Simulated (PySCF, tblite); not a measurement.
# C8H7O2S−: tautomers

What do calculations give for the tautomers of C8H7O2S− (`C=CCc1ccc(C(=O)[O-])s1`)?

Computed with tblite 0.8.0 and PySCF 2.14.0 and routines of our own; the level stands in each step. Atoms count from 0.

### 1 The system as given

18 atoms, charge -1, multiplicity 1; geometry from: start built from the parent or by distance geometry.

### 2 Optimising the geometry with GFN2-xTB

What the job is given:

```
{"job": {"kind": "relax", "xc": "GFN2-xTB", "basis": "xTB"}, "charge": -1, "multiplicity": 1}
C      3.359900     0.542900    -1.036400
C      2.341900     0.826800    -0.193700
C      1.646600    -0.220300     0.659300
C      0.146800    -0.250400     0.395500
C     -0.529900    -0.848600    -0.629100
C     -1.949200    -0.699800    -0.530800
C     -2.294100    -0.005300     0.608800
C     -3.789700     0.308800     1.019800
O     -4.679200    -0.133100     0.209300
O     -4.008900     0.938800     2.096400
S     -0.941600     0.449600     1.528600
H      3.689000    -0.470500    -1.193300
H      3.801500     1.348500    -1.582400
H      2.029600     1.845700    -0.052800
H      1.829900     0.012300     1.714000
H      2.038300    -1.208800     0.484400
H     -0.033100    -1.342500    -1.458600
H     -2.675400    -1.081400    -1.231400
```

Launch:

```
$ OMP_NUM_THREADS=1 python redox_run.py task.json out
```

The driver reads the jobs from task.json and runs them one after another.

The program printed:

```text
step      E/eV     max force
  0    -877.86712    2.805
  1    -878.05959    1.896
  2    -878.09774    0.767
  3    -878.11618    0.380
  4    -878.13050    0.246
  5    -878.13578    0.297
  6    -878.13916    0.219
  7    -878.14209    0.147
  8    -878.14455    0.090
  9    -878.14535    0.071
 10    -878.14644    0.092
 11    -878.14753    0.101
 12    -878.14888    0.086
 13    -878.15028    0.096
 14    -878.15182    0.117
 15    -878.15328    0.118
 16    -878.15445    0.098
 17    -878.15530    0.073
 18    -878.15606    0.069
 19    -878.15684    0.095
 20    -878.15757    0.087
 21    -878.15820    0.058
 22    -878.15881    0.050
 23    -878.15948    0.073
 24    -878.16019    0.078
 25    -878.16078    0.054
 26    -878.16122    0.050
 27    -878.16157    0.048
 28    -878.16191    0.054
 29    -878.16227    0.052
 30    -878.16270    0.055
 31    -878.16318    0.059
 32    -878.16369    0.058
 33    -878.16412    0.054
 34    -878.16444    0.048
 35    -878.16467    0.043
 36    -878.16487    0.035
 37    -878.16506    0.041
 38    -878.16524    0.030
 39    -878.16541    0.026
 40    -878.16554    0.025
 41    -878.16563    0.021
 42    -878.16570    0.020
 43    -878.16577    0.023
 44    -878.16584    0.029
 45    -878.16592    0.023
 46    -878.16600    0.020
 47    -878.16606    0.023
 48    -878.16612    0.023
 49    -878.16618    0.020
 50    -878.16624    0.016
 51    -878.16628    0.016
 52    -878.16632    0.017
 53    -878.16635    0.015
 54    -878.16639    0.013
 55    -878.16642    0.011
 56    -878.16644    0.013
 57    -878.16646    0.012
 58    -878.16647    0.008
```

The steps of the relaxation: (not every step is listed)

```tsv
step	energy from step 0 (eV)	largest force (eV/Å)
0	0.0000	2.8051
1	-0.1925	1.8956
2	-0.2306	0.7674
3	-0.2491	0.3804
4	-0.2634	0.2458
5	-0.2687	0.2974
6	-0.2720	0.2185
7	-0.2750	0.1469
8	-0.2774	0.0895
12	-0.2818	0.0865
16	-0.2873	0.0982
20	-0.2904	0.0866
24	-0.2931	0.0783
28	-0.2948	0.0538
32	-0.2966	0.0585
36	-0.2977	0.0350
40	-0.2984	0.0252
44	-0.2987	0.0288
48	-0.2990	0.0227
52	-0.2992	0.0174
53	-0.2992	0.0149
54	-0.2993	0.0130
55	-0.2993	0.0114
56	-0.2993	0.0134
57	-0.2993	0.0122
58	-0.2994	0.0079
```

Distances of close pairs at the start and the end, largest changes first:

```tsv
bond	before (Å)	after (Å)	change (Å)
C7–O8	1.282	1.236	-0.046
C6–C7	1.583	1.543	-0.040
C0–C1	1.352	1.320	-0.031
C6–S10	1.698	1.727	+0.030
C7–O9	1.266	1.238	-0.028
C2–C3	1.523	1.499	-0.024
C1–C2	1.519	1.497	-0.022
C3–S10	1.720	1.739	+0.019
```

The final coordinates are the input of the step that follows.

### 3 Harmonic vibrations with GFN2-xTB

What the job is given:

```
{"job": {"kind": "ir", "xc": "GFN2-xTB", "basis": "xTB"}, "charge": -1, "multiplicity": 1}
C      3.227809     0.562180    -1.025312
C      2.263764     0.796662    -0.154265
C      1.622934    -0.244847     0.708901
C      0.150321    -0.303679     0.435102
C     -0.476849    -0.851873    -0.642524
C     -1.881307    -0.706543    -0.588878
C     -2.315547    -0.044301     0.518092
C     -3.723502     0.346761     1.012186
O     -4.657436    -0.012716     0.286849
O     -3.719251     0.973363     2.080144
S     -0.992802     0.421064     1.526617
H      3.643374    -0.424702    -1.157265
H      3.645523     1.338919    -1.645085
H      1.853328     1.791771    -0.043880
H      1.770170     0.016367     1.759814
H      2.083964    -1.218748     0.519562
H      0.047228    -1.348700    -1.445049
H     -2.559237    -1.078343    -1.337370
```

The program printed:

```text
mode    cm-1     km/mol
  1      -9.8      2.42
  2      46.2      2.62
  3      51.7      2.30
  4      61.1      2.57
  5      81.9      2.40
  6     161.3      2.76
  7     254.7      0.07
  8     284.3      5.69
  9     320.0      2.13
 10     405.4      3.70
 11     456.0      0.33
 12     474.7      1.52
 13     527.4      1.56
 14     558.2      5.37
 15     645.8      1.97
 16     715.8     51.72
 17     729.4     52.76
 18     731.9     95.19
 19     748.1     33.12
 20     800.0      4.16
 21     839.9      0.30
 22     876.3     15.18
 23     915.8      2.07
 24     944.8      1.40
 25     981.0     91.01
 26    1020.4     12.34
 27    1068.4      5.45
 28    1090.2     11.14
 29    1151.3     10.43
 30    1177.6      3.97
 31    1205.3     24.65
 32    1260.5      1.70
 33    1272.7    448.63
 34    1297.4      2.11
 35    1331.9      7.54
 36    1419.4      9.23
 37    1454.1      0.76
 38    1480.3     10.32
 39    1571.6      3.85
 40    1712.0     30.04
 41    1770.5    471.86
 42    2944.6     46.54
 43    2961.7     23.99
 44    3060.3     21.44
 45    3066.4     80.75
 46    3082.7     45.56
 47    3104.2     86.05
 48    3121.7     40.49
ZPE 330.448  H(298)-E 362.443  G(298)-E 231.932 kJ/mol  S 437.74 J/(mol K)
```

The strongest bands and the atoms that carry them (share of the mass-weighted mode):

```tsv
cm⁻¹	km/mol	atoms
716	51.7	C4 20 %, S10 18 %, C5 16 %, C3 16 %
729	52.8	C7 71 %, C6 12 %
732	95.2	C7 25 %, O9 15 %, O8 15 %, C2 11 %
981	91.0	C6 45 %, H17 15 %
1273	448.6	O9 34 %, C7 33 %, O8 31 %
1770	471.9	C7 69 %, O8 16 %, O9 14 %
3066	80.8	H16 91 %
3104	86.0	H12 58 %, H11 28 %
```

### 4 Optimising the geometry at B3LYP/6-31G*

The job, as its differences from that of step 3:

```diff
@@ -1,2 +1,2 @@
-{"job": {"kind": "ir", "xc": "GFN2-xTB", "basis": "xTB"}, "charge": -1, "multiplicity": 1}
+{"job": {"xc": "B3LYP", "basis": "6-31G*", "grid": 1, "kind": "geom"}, "charge": -1, "multiplicity": 1}
 C      3.227809     0.562180    -1.025312
```

The program printed:

```text
step   0  E = -857.70613285  max force = 0.025729
step   1  E = -857.70961460  max force = 0.003054
step   2  E = -857.70980427  max force = 0.000962
step   3  E = -857.70981290  max force = 0.000393
optimisation converged
```

Wall time 3.2 min (1 thread of Intel Xeon at 2.50GHz, shared host); peak memory 0.76 GiB.

Relaxation path:

```tsv
step	energy from step 0 (eV)	largest force component (eV/Å)
0	0.0000	1.3230
1	-0.0947	0.1570
2	-0.0999	0.0495
3	-0.1001	0.0202
```

Distances of close pairs at the start and the end, largest changes first:

```tsv
bond	before (Å)	after (Å)	change (Å)
C6–S10	1.727	1.750	+0.023
C7–O9	1.238	1.256	+0.018
C7–O8	1.236	1.253	+0.017
C0–C1	1.320	1.335	+0.015
C1–C2	1.497	1.511	+0.014
C4–C5	1.413	1.427	+0.014
C3–C4	1.362	1.375	+0.013
C2–C3	1.499	1.512	+0.013
```

The final coordinates are the input of the step that follows.

```tsv
at the end point	value
point group (found at 0.08 Å tolerance)	C1
rotational constants (GHz, main isotopes)	2.860, 0.468, 0.424
```

### 5 Single point (C8H7O2S−): M06-2X/ma-def2-SVP

Geometry: B3LYP/6-31G*.

What the job is given:

```
{"job": {"kind": "sp", "xc": "M06-2X", "basis": "ma-def2-SVP", "grid": 3}, "charge": -1, "multiplicity": 1}
C      3.322651     0.561543    -1.040407
C      2.316710     0.801609    -0.196572
C      1.638493    -0.233026     0.670948
C      0.145002    -0.295712     0.445486
C     -0.520294    -0.848333    -0.623274
C     -1.937348    -0.699371    -0.543837
C     -2.364538    -0.029847     0.574555
C     -3.789520     0.327962     1.030256
O     -4.689598    -0.051705     0.245603
O     -3.845995     0.949193     2.120949
S     -0.993126     0.426712     1.561360
H      3.740536    -0.436926    -1.160483
H      3.761027     1.347534    -1.651091
H      1.912922     1.811277    -0.114736
H      1.835552     0.000771     1.727473
H      2.094785    -1.214787     0.480778
H     -0.005503    -1.344932    -1.444058
H     -2.651885    -1.066131    -1.272559
```

The program printed:

```text
coarse grid: 75424 points
cycle   1  E = -856.8587605459  dE =  2.142e+00  |g| = 1.014e+00  |ddm| = 8.197e+00
cycle   2  E = -856.6966311663  dE =  1.621e-01  |g| = 1.426e+00  |ddm| = 2.705e+01
cycle   3  E = -857.0904384931  dE = -3.938e-01  |g| = 7.358e-02  |ddm| = 2.379e+01
cycle   4  E = -857.0916395669  dE = -1.201e-03  |g| = 5.133e-02  |ddm| = 7.577e-01
cycle   5  E = -857.0923124320  dE = -6.729e-04  |g| = 1.705e-02  |ddm| = 2.159e-01
cycle   6  E = -857.0923743899  dE = -6.196e-05  |g| = 6.769e-03  |ddm| = 6.833e-02
cycle   7  E = -857.0923850883  dE = -1.070e-05  |g| = 2.664e-03  |ddm| = 3.611e-02
cycle   8  E = -857.0923870603  dE = -1.972e-06  |g| = 9.226e-04  |ddm| = 1.214e-02
final grid: 228648 points
cycle   9  E = -857.0921331385  dE = -5.120e-06  |g| = 1.562e-03  |ddm| = 1.043e-01
cycle  10  E = -857.0921331109  dE =  2.760e-08  |g| = 1.749e-03  |ddm| = 1.226e-02
cycle  11  E = -857.0921337898  dE = -6.789e-07  |g| = 3.379e-04  |ddm| = 4.337e-03
cycle  12  E = -857.0921338132  dE = -2.341e-08  |g| = 1.190e-04  |ddm| = 1.272e-03
cycle  13  E = -857.0921338163  dE = -3.075e-09  |g| = 6.414e-05  |ddm| = 5.657e-04
converged SCF energy = -857.0921338163
```

It took 98 s on 1 thread of Intel Xeon at 2.50GHz, shared host; peak memory 0.79 GiB.

### 6 Single point (C₈H₇O₂S−): M06-2X/ma-def2-SVP in diethylether

Geometry: B3LYP/6-31G*.

The job, as its differences from that of step 5:

```diff
@@ -1,2 +1,2 @@
-{"job": {"kind": "sp", "xc": "M06-2X", "basis": "ma-def2-SVP", "grid": 3}, "charge": -1, "multiplicity": 1}
+{"job": {"kind": "sp", "xc": "M06-2X", "basis": "ma-def2-SVP", "grid": 3, "solvent": "diethylether"}, "charge": -1, "multiplicity": 1}
 C      3.322651     0.561543    -1.040407
```

The program printed:

```text
final grid: 228648 points
cycle   1  E = -857.1675034659  dE = -3.203e-03  |g| = 5.122e-02  |ddm| = 1.795e+00
cycle   2  E = -857.1672165597  dE =  2.869e-04  |g| = 6.232e-02  |ddm| = 3.791e-01
cycle   3  E = -857.1682633072  dE = -1.047e-03  |g| = 8.245e-03  |ddm| = 1.637e-01
cycle   4  E = -857.1682805887  dE = -1.728e-05  |g| = 3.880e-03  |ddm| = 3.514e-02
cycle   5  E = -857.1682847710  dE = -4.182e-06  |g| = 1.204e-03  |ddm| = 1.654e-02
cycle   6  E = -857.1682852176  dE = -4.466e-07  |g| = 3.159e-04  |ddm| = 6.484e-03
cycle   7  E = -857.1682852486  dE = -3.096e-08  |g| = 1.213e-04  |ddm| = 2.026e-03
cycle   8  E = -857.1682852531  dE = -4.501e-09  |g| = 6.121e-05  |ddm| = 5.913e-04
converged SCF energy = -857.1682852531
```

Wall time 90 s (1 thread of Intel Xeon at 2.50GHz, shared host); peak memory 0.99 GiB.

### 7 Single point (C8H7O2S−): M06-2X/ma-def2-SVP in benzonitrile

Geometry: B3LYP/6-31G*.

The job, as its differences from that of step 6:

```diff
@@ -1,2 +1,2 @@
-{"job": {"kind": "sp", "xc": "M06-2X", "basis": "ma-def2-SVP", "grid": 3, "solvent": "diethylether"}, "charge": -1, "multiplicity": 1}
+{"job": {"kind": "sp", "xc": "M06-2X", "basis": "ma-def2-SVP", "grid": 3, "solvent": "benzonitrile"}, "charge": -1, "multiplicity": 1}
 C      3.322651     0.561543    -1.040407
```

The program printed:

```text
final grid: 228648 points
cycle   1  E = -857.1901075394  dE = -5.859e-03  |g| = 6.459e-02  |ddm| = 2.235e+00
cycle   2  E = -857.1899220327  dE =  1.855e-04  |g| = 7.369e-02  |ddm| = 4.988e-01
cycle   3  E = -857.1913876224  dE = -1.466e-03  |g| = 1.121e-02  |ddm| = 1.838e-01
cycle   4  E = -857.1914240355  dE = -3.641e-05  |g| = 5.578e-03  |ddm| = 6.103e-02
cycle   5  E = -857.1914330198  dE = -8.984e-06  |g| = 1.607e-03  |ddm| = 2.646e-02
cycle   6  E = -857.1914338020  dE = -7.822e-07  |g| = 4.035e-04  |ddm| = 7.805e-03
cycle   7  E = -857.1914338566  dE = -5.453e-08  |g| = 1.540e-04  |ddm| = 2.588e-03
cycle   8  E = -857.1914338647  dE = -8.100e-09  |g| = 7.883e-05  |ddm| = 8.099e-04
converged SCF energy = -857.1914338647
```

Run time: 96 s. Hardware: 1 thread of Intel Xeon at 2.50GHz, shared host; peak memory 0.99 GiB.

### 8 Geometry optimisation with GFN2-xTB

This step treats C8H7O2S−, `C=C/C=C1/C=C[C@@H](C(=O)[O-])S1`.

What the job is given:

```
{"job": {"kind": "relax", "xc": "GFN2-xTB", "basis": "xTB"}, "charge": -1, "multiplicity": 1}
C      3.859600     0.516800     0.472900
C      2.521600     0.721100     0.261200
C      1.618500    -0.379700     0.054400
C      0.276500    -0.253100    -0.182200
C     -0.584600    -1.411000    -0.366600
C     -1.879900    -1.105600    -0.595600
C     -2.223500     0.361900    -0.594000
C     -3.220300     0.804700     0.504900
O     -3.893300     1.829200     0.210900
O     -3.355100     0.053000     1.528100
S     -0.639900     1.215400    -0.210400
H      4.488000     1.364700     0.653700
H      4.280300    -0.462300     0.488300
H      2.145100     1.724400     0.297800
H      2.028000    -1.352800     0.057800
H     -0.222200    -2.421200    -0.314700
H     -2.642800    -1.841400    -0.710100
H     -2.573400     0.648600    -1.580000
```

The program printed:

```text
step      E/eV     max force
  0    -877.77894    3.627
  1    -878.04939    1.454
  2    -878.10643    0.895
  3    -878.12746    0.690
  4    -878.14183    0.409
  5    -878.15165    0.246
  6    -878.16256    0.303
  7    -878.17466    0.285
  8    -878.18051    0.168
  9    -878.18471    0.167
 10    -878.18806    0.140
 11    -878.19163    0.154
 12    -878.19453    0.113
 13    -878.19665    0.112
 14    -878.19818    0.090
 15    -878.19949    0.102
 16    -878.20078    0.099
 17    -878.20195    0.123
 18    -878.20312    0.100
 19    -878.20455    0.112
 20    -878.20645    0.155
 21    -878.20884    0.141
 22    -878.21137    0.139
 23    -878.21360    0.101
 24    -878.21568    0.120
 25    -878.21784    0.145
 26    -878.21979    0.101
 27    -878.22121    0.100
 28    -878.22226    0.095
 29    -878.22340    0.109
 30    -878.22513    0.134
 31    -878.22751    0.114
 32    -878.22989    0.101
 33    -878.23155    0.085
 34    -878.23259    0.097
 35    -878.23341    0.093
 36    -878.23429    0.088
 37    -878.23515    0.072
 38    -878.23587    0.105
 39    -878.23666    0.078
 40    -878.23753    0.069
 41    -878.23877    0.073
 42    -878.23949    0.080
 43    -878.24048    0.079
 44    -878.24147    0.089
 45    -878.24284    0.117
 46    -878.24432    0.105
 47    -878.24573    0.157
 48    -878.24649    0.202
 49    -878.24788    0.090
 50    -878.24892    0.089
 51    -878.25042    0.102
 52    -878.25144    0.098
 53    -878.25332    0.106
 54    -878.25559    0.126
 55    -878.25371    0.645
 56    -878.25941    0.117
 57    -878.26088    0.097
 58    -878.26367    0.471
 59    -878.26547    0.183
 60    -878.26662    0.118
 61    -878.26954    0.218
 62    -878.27073    0.116
 63    -878.27225    0.173
 64    -878.27411    0.092
 65    -878.27503    0.203
 66    -878.27677    0.120
 67    -878.27935    0.145
 68    -878.28093    0.157
 69    -878.28262    0.176
 70    -878.28374    0.096
 71    -878.28384    0.322
 72    -878.28491    0.078
 73    -878.28522    0.064
 74    -878.28610    0.062
 75    -878.28651    0.068
 76    -878.28720    0.092
 77    -878.28766    0.080
 78    -878.28805    0.060
 79    -878.28839    0.054
 80    -878.28879    0.063
 81    -878.28923    0.063
 82    -878.28958    0.103
 83    -878.28989    0.038
 84    -878.29018    0.060
 85    -878.29057    0.058
 86    -878.29079    0.047
 87    -878.29106    0.040
 88    -878.29125    0.035
 89    -878.29148    0.050
 90    -878.29180    0.069
 91    -878.29215    0.089
 92    -878.29266    0.061
 93    -878.29317    0.064
 94    -878.29353    0.066
 95    -878.29395    0.050
 96    -878.29432    0.036
 97    -878.29459    0.088
 98    -878.29481    0.058
 99    -878.29503    0.053
100    -878.29544    0.075
101    -878.29573    0.044
102    -878.29623    0.032
103    -878.29647    0.033
104    -878.29664    0.036
105    -878.29683    0.030
106    -878.29691    0.110
107    -878.29713    0.048
108    -878.29724    0.026
109    -878.29735    0.026
110    -878.29741    0.032
111    -878.29748    0.028
112    -878.29752    0.023
113    -878.29755    0.027
114    -878.29758    0.028
115    -878.29762    0.028
116    -878.29765    0.019
117    -878.29769    0.017
118    -878.29774    0.030
119    -878.29781    0.044
120    -878.29791    0.054
121    -878.29801    0.049
122    -878.29810    0.039
123    -878.29815    0.020
124    -878.29820    0.022
125    -878.29825    0.021
126    -878.29829    0.017
127    -878.29832    0.022
128    -878.29834    0.027
129    -878.29836    0.030
130    -878.29838    0.024
131    -878.29841    0.012
132    -878.29843    0.009
```

Along the way: (not every step is listed)

```tsv
step	energy from step 0 (eV)	largest force (eV/Å)
0	0.0000	3.6268
1	-0.2704	1.4543
2	-0.3275	0.8948
3	-0.3485	0.6901
4	-0.3629	0.4085
5	-0.3727	0.2465
6	-0.3836	0.3029
7	-0.3957	0.2848
8	-0.4016	0.1681
19	-0.4256	0.1124
30	-0.4462	0.1339
41	-0.4598	0.0729
52	-0.4725	0.0978
63	-0.4933	0.1727
74	-0.5072	0.0623
85	-0.5116	0.0578
96	-0.5154	0.0364
107	-0.5182	0.0476
118	-0.5188	0.0304
127	-0.5194	0.0216
128	-0.5194	0.0272
129	-0.5194	0.0299
130	-0.5194	0.0239
131	-0.5195	0.0117
132	-0.5195	0.0094
```

Distances of close pairs at the start and the end, largest changes first:

```tsv
bond	before (Å)	after (Å)	change (Å)
C6–C7	1.548	1.719	+0.171
C7–O9	1.277	1.208	-0.069
C5–C6	1.507	1.446	-0.061
C7–O8	1.261	1.215	-0.046
C6–S10	1.839	1.799	-0.041
C0–C1	1.370	1.340	-0.030
C2–H14	1.056	1.084	+0.028
C3–S10	1.731	1.757	+0.026
```

The end geometry stands in the next job.

(Part 1 of 4 ends here.)
